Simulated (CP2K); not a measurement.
# [WNF5]3− (SMILES [N]#[W-3]([F])([F])([F])([F])[F]): a chain of runs, part 2 of 2

CP2K 2026.2. Earlier steps stand in the parts before.

## 6. A structure relaxation at PM6 (held atoms (3, 1), held value 2.8138 angstrom, restraint k 0.5 a.u.) (run 5)

mol.inp

```
&GLOBAL
  PROJECT_NAME mol
  RUN_TYPE GEO_OPT
  PRINT_LEVEL LOW
&END GLOBAL

&FORCE_EVAL
  METHOD QUICKSTEP
  &DFT
    CHARGE -3
    MULTIPLICITY 2
    LSD T
    &QS
      METHOD PM6
      EPS_DEFAULT 1.0E-10
      &SE
        &COULOMB
          CUTOFF [angstrom] 50
          RC_RANGE [angstrom] 0
        &END COULOMB
        &EXCHANGE
          CUTOFF [angstrom] 50
          RC_RANGE [angstrom] 0
        &END EXCHANGE
      &END SE
    &END QS
    &POISSON
      PERIODIC NONE
      POISSON_SOLVER ANALYTIC
    &END POISSON
    &SCF
      SCF_GUESS ATOMIC
      EPS_SCF 1.0E-07
      MAX_SCF 150
      ADDED_MOS 2
      &DIAGONALIZATION
        ALGORITHM STANDARD
      &END DIAGONALIZATION
      &MIXING
        METHOD DIRECT_P_MIXING
        ALPHA 0.4
      &END MIXING
      &SMEAR ON
        METHOD FERMI_DIRAC
        ELECTRONIC_TEMPERATURE [K] 300
      &END SMEAR
    &END SCF
    &PRINT
      &MOMENTS
        PERIODIC F
        REFERENCE COM
        MAX_MOMENT 1
      &END MOMENTS
      &MULLIKEN OFF
      &END MULLIKEN
      &HIRSHFELD OFF
      &END HIRSHFELD
    &END PRINT
  &END DFT
  &SUBSYS
    &CELL
      ABC 12.5 12.5 12.6
      PERIODIC NONE
    &END CELL
    &COORD
      W      6.246680     6.248980     6.821588
      N      6.231560     6.239580     8.592058
      F      6.272959     6.262169     4.007942
      F      8.511000     6.257080     6.484648
      F      3.989000     6.245920     6.441448
      F      6.242700     8.510230     6.473748
      F      6.256670     3.989770     6.451078
    &END COORD
    &COLVAR
      &DISTANCE
        ATOMS 3 1
      &END DISTANCE
    &END COLVAR
  &END SUBSYS
&END FORCE_EVAL

&MOTION
  &GEO_OPT
    OPTIMIZER LBFGS
    MAX_ITER 100
    MAX_FORCE 0.001
    RMS_FORCE 6.7E-04
  &END GEO_OPT
  &CONSTRAINT
    &COLLECTIVE
      COLVAR 1
      INTERMOLECULAR T
      TARGET [angstrom] 2.8138
      &RESTRAINT
        K 0.5
      &END RESTRAINT
    &END COLLECTIVE
  &END CONSTRAINT
  &PRINT
    &TRAJECTORY
      &EACH
        GEO_OPT 1
      &END EACH
    &END TRAJECTORY
    &FORCES ON
      &EACH
        GEO_OPT 1
      &END EACH
    &END FORCES
    &RESTART OFF
    &END RESTART
    &RESTART_HISTORY OFF
    &END RESTART_HISTORY
  &END PRINT
&END MOTION
```

Started as:

```
$ OMP_NUM_THREADS=1 cp2k.psmp -i mol.inp -o mol.out
```

The log of the run:

```text
CP2K| version string:                                       CP2K version 2026.2
[...]
 GLOBAL| Method name                                                        CP2K
[...]
 GLOBAL| Run type                                                        GEO_OPT
[...]
                             - Atoms:                                          7
[...]
                             - Spherical basis functions:                     33
[...]
 Number of electrons:                                                         25
[...]
     1 P_Mix/Diag. 0.40E+00    0.0     0.44962400       -94.7387081328 -9.47E+01
[...]
  *** SCF run converged in    29 steps ***
[...]
 ENERGY| Total FORCE_EVAL ( QS ) energy [hartree]            -98.947529111052376
[...]
 OPT| Step number                                                              1
[...]
 OPT| Total energy [hartree]                                      -99.0480046107
[...]
 OPT| Step number                                                              8
[...]
 OPT| Total energy [hartree]                                      -99.0857585170
[...]
 OPT| Step number                                                              9
[...]
 OPT| Total energy [hartree]                                      -99.0857592039
[...]
 ***                    GEOMETRY OPTIMIZATION COMPLETED                      ***
[...]
    27 DIIS/Diag.  0.72E-07    0.0     0.00000009       -99.0864590277 -1.71E-13
  *** SCF run converged in    27 steps ***
  Core-core repulsion energy [eV]:                           4134.67995400976633
  Core Hamiltonian energy [eV]:                             -4749.37959362429956
  Two-electron integral energy [eV]:                        -4163.16006394840770
  Electronic energy [eV]:                                   -6830.95962559850341
  Electronic entropic energy:                                  -0.00000000000002
  Fermi energy:                                                 0.54869202706121
  Total energy [eV]:                                        -2696.27967158873662
  Atomic reference energy [eV]:                              2702.63595430267242
  Heat of formation [kcal/mol]:                               146.57937317123938
[...]
 SE_DIPOLE| Moment [Debye]          0.06230959       0.03792036      -6.46380196
 SE_DIPOLE| Derivative [a.u.]       0.00000000       0.00000000       0.00000000
 ENERGY| Total FORCE_EVAL ( QS ) energy [hartree]            -99.085759203936291
[...]
```

Run time: 2.2 s. Hardware: 1 thread of Arm Neoverse N1, shared host; peak memory 0.14 GiB.

Steps, from the record of the run:

```tsv
step	energy from the first frame kept (eV)
1	0.0000
2	-0.5063
3	-0.9781
4	-0.9831
5	-1.0122
6	-1.0212
7	-1.0259
8	-1.0273
9	-1.0274
10	-1.0274
```

After the run. Bond lengths: W1–N2 1.841 Å, W1–F4 1.987 Å, W1–F5 1.987 Å, W1–F6 1.987 Å, W1–F7 1.987 Å. Angles: N2–W1–F4 100.0°, N2–W1–F5 100.0°, N2–W1–F6 100.0°, N2–W1–F7 100.0°, F4–W1–F5 160.1°, F4–W1–F6 88.3°, F4–W1–F7 88.3°, F5–W1–F6 88.2°, F5–W1–F7 88.3°, F6–W1–F7 160.1°.

## 7. A structure relaxation at PM6 (held atoms (3, 1), held value 3.0696 angstrom, restraint k 0.5 a.u.) (run 6)

molecule.inp

```
&GLOBAL
   PROJECT_NAME molecule
   RUN_TYPE GEO_OPT
   PRINT_LEVEL LOW
&END GLOBAL
&FORCE_EVAL
   METHOD QS
   &DFT
      CHARGE -3
      MULTIPLICITY 2
      UKS T
      &QS
         METHOD PM6
         EPS_DEFAULT 1.0E-10
         &SE
            &COULOMB
               CUTOFF [angstrom] 50
               RC_RANGE [angstrom] 0
            &END COULOMB
            &EXCHANGE
               CUTOFF [angstrom] 50
               RC_RANGE [angstrom] 0
            &END EXCHANGE
         &END SE
      &END QS
      &POISSON
         PERIODIC NONE
         POISSON_SOLVER ANALYTIC
      &END POISSON
      &SCF
         SCF_GUESS ATOMIC
         EPS_SCF 1.0E-07
         MAX_SCF 150
         ADDED_MOS 2
         &DIAGONALIZATION
            ALGORITHM STANDARD
         &END DIAGONALIZATION
         &MIXING
            METHOD DIRECT_P_MIXING
            ALPHA 0.4
         &END MIXING
         &SMEAR ON
            METHOD FERMI_DIRAC
            ELECTRONIC_TEMPERATURE [K] 300
         &END SMEAR
      &END SCF
      &PRINT
         &MOMENTS
            PERIODIC F
            REFERENCE COM
            MAX_MOMENT 1
         &END MOMENTS
         &MULLIKEN OFF
         &END MULLIKEN
         &HIRSHFELD OFF
         &END HIRSHFELD
      &END PRINT
   &END DFT
   &SUBSYS
      &CELL
         ABC 12.5 12.5 12.8
         PERIODIC NONE
      &END CELL
      &COORD
         W      6.246680     6.248980     7.049481
         N      6.231560     6.239580     8.819951
         F      6.275348     6.263368     3.980049
         F      8.511000     6.257080     6.712541
         F      3.989000     6.245920     6.669341
         F      6.242700     8.510230     6.701641
         F      6.256670     3.989770     6.678971
      &END COORD
      &COLVAR
         &DISTANCE
            ATOMS 3 1
         &END DISTANCE
      &END COLVAR
   &END SUBSYS
&END FORCE_EVAL
&MOTION
   &GEO_OPT
      OPTIMIZER LBFGS
      MAX_ITER 100
      MAX_FORCE 0.001
      RMS_FORCE 6.7E-04
   &END GEO_OPT
   &CONSTRAINT
      &COLLECTIVE
         COLVAR 1
         INTERMOLECULAR T
         TARGET [angstrom] 3.0696
         &RESTRAINT
            K 0.5
         &END RESTRAINT
      &END COLLECTIVE
   &END CONSTRAINT
   &PRINT
      &TRAJECTORY
         &EACH
            GEO_OPT 1
         &END EACH
      &END TRAJECTORY
      &FORCES ON
         &EACH
            GEO_OPT 1
         &END EACH
      &END FORCES
      &RESTART OFF
      &END RESTART
      &RESTART_HISTORY OFF
      &END RESTART_HISTORY
   &END PRINT
&END MOTION
```

Started as:

```
$ OMP_NUM_THREADS=1 cp2k.psmp -i molecule.inp > molecule.out 2>&1
```

The log of the run:

```text
CP2K| version string:                                       CP2K version 2026.2
[...]
 GLOBAL| Method name                                                        CP2K
[...]
 GLOBAL| Run type                                                        GEO_OPT
[...]
                             - Atoms:                                          7
[...]
                             - Spherical basis functions:                     33
[...]
 Number of electrons:                                                         25
[...]
     1 P_Mix/Diag. 0.40E+00    0.0     0.44952607       -94.7676773801 -9.48E+01
[...]
  *** SCF run converged in    32 steps ***
[...]
 ENERGY| Total FORCE_EVAL ( QS ) energy [hartree]            -98.954939851829536
[...]
 OPT| Step number                                                              1
[...]
 OPT| Total energy [hartree]                                      -99.0030442345
[...]
 OPT| Step number                                                              9
[...]
 OPT| Total energy [hartree]                                      -99.1048635749
[...]
 OPT| Step number                                                             10
[...]
 OPT| Total energy [hartree]                                      -99.1048639537
[...]
 ***                    GEOMETRY OPTIMIZATION COMPLETED                      ***
[...]
    20 DIIS/Diag.  0.19E-06    0.0     0.00000009       -99.1056907932 -5.40E-13
  *** SCF run converged in    20 steps ***
  Core-core repulsion energy [eV]:                           4083.06767051991619
  Core Hamiltonian energy [eV]:                             -4749.82164360174647
  Two-electron integral energy [eV]:                        -4060.09804292178069
  Electronic energy [eV]:                                   -6779.87066506263727
  Electronic entropic energy:                                  -0.00000000000002
  Fermi energy:                                                 0.54140887289317
  Total energy [eV]:                                        -2696.80299454272017
  Atomic reference energy [eV]:                              2702.63595430267242
  Heat of formation [kcal/mol]:                               134.51125820321661
[...]
 SE_DIPOLE| Moment [Debye]          0.07360897       0.03915380      -8.03315932
 SE_DIPOLE| Derivative [a.u.]       0.00000000       0.00000000       0.00000000
 ENERGY| Total FORCE_EVAL ( QS ) energy [hartree]            -99.104863953728454
[...]
```

It took 2.5 s on 1 thread of Arm Neoverse N1, shared host; peak memory 0.14 GiB.

Step by step:

```tsv
step	energy from the first frame kept (eV)
1	0.0000
2	-2.5805
3	-2.6403
4	-2.6686
5	-2.7005
6	-2.7486
7	-2.7702
8	-2.7705
9	-2.7706
10	-2.7707
11	-2.7707
```

After the run. Bond lengths: W1–N2 1.842 Å, W1–F4 1.980 Å, W1–F5 1.980 Å, W1–F6 1.980 Å, W1–F7 1.980 Å. Angles: N2–W1–F4 100.4°, N2–W1–F5 100.4°, N2–W1–F6 100.4°, N2–W1–F7 100.4°, F4–W1–F5 159.2°, F4–W1–F6 88.1°, F4–W1–F7 88.2°, F5–W1–F6 88.1°, F5–W1–F7 88.2°, F6–W1–F7 159.2°.

## 8. Outcome

What follows sums up all 2 parts.

| quantity | value |
| --- | --- |
| run 4, PM6: total energy at the end | -99.07712 Eh |
| run 4, PM6: heat of formation | 152.1 kcal/mol |
| run 5, PM6: total energy at the end | -99.08576 Eh |
| run 5, PM6: heat of formation | 146.6 kcal/mol |
| run 6, PM6: total energy at the end | -99.10486 Eh |
| run 6, PM6: heat of formation | 134.5 kcal/mol |
| run 1, PM6 | no result (not converged) |
| run 2, PM6 | no result (not converged) |
| run 3, PM6 | no result (not converged) |

In words: 3 of the 6 runs did not end normally.
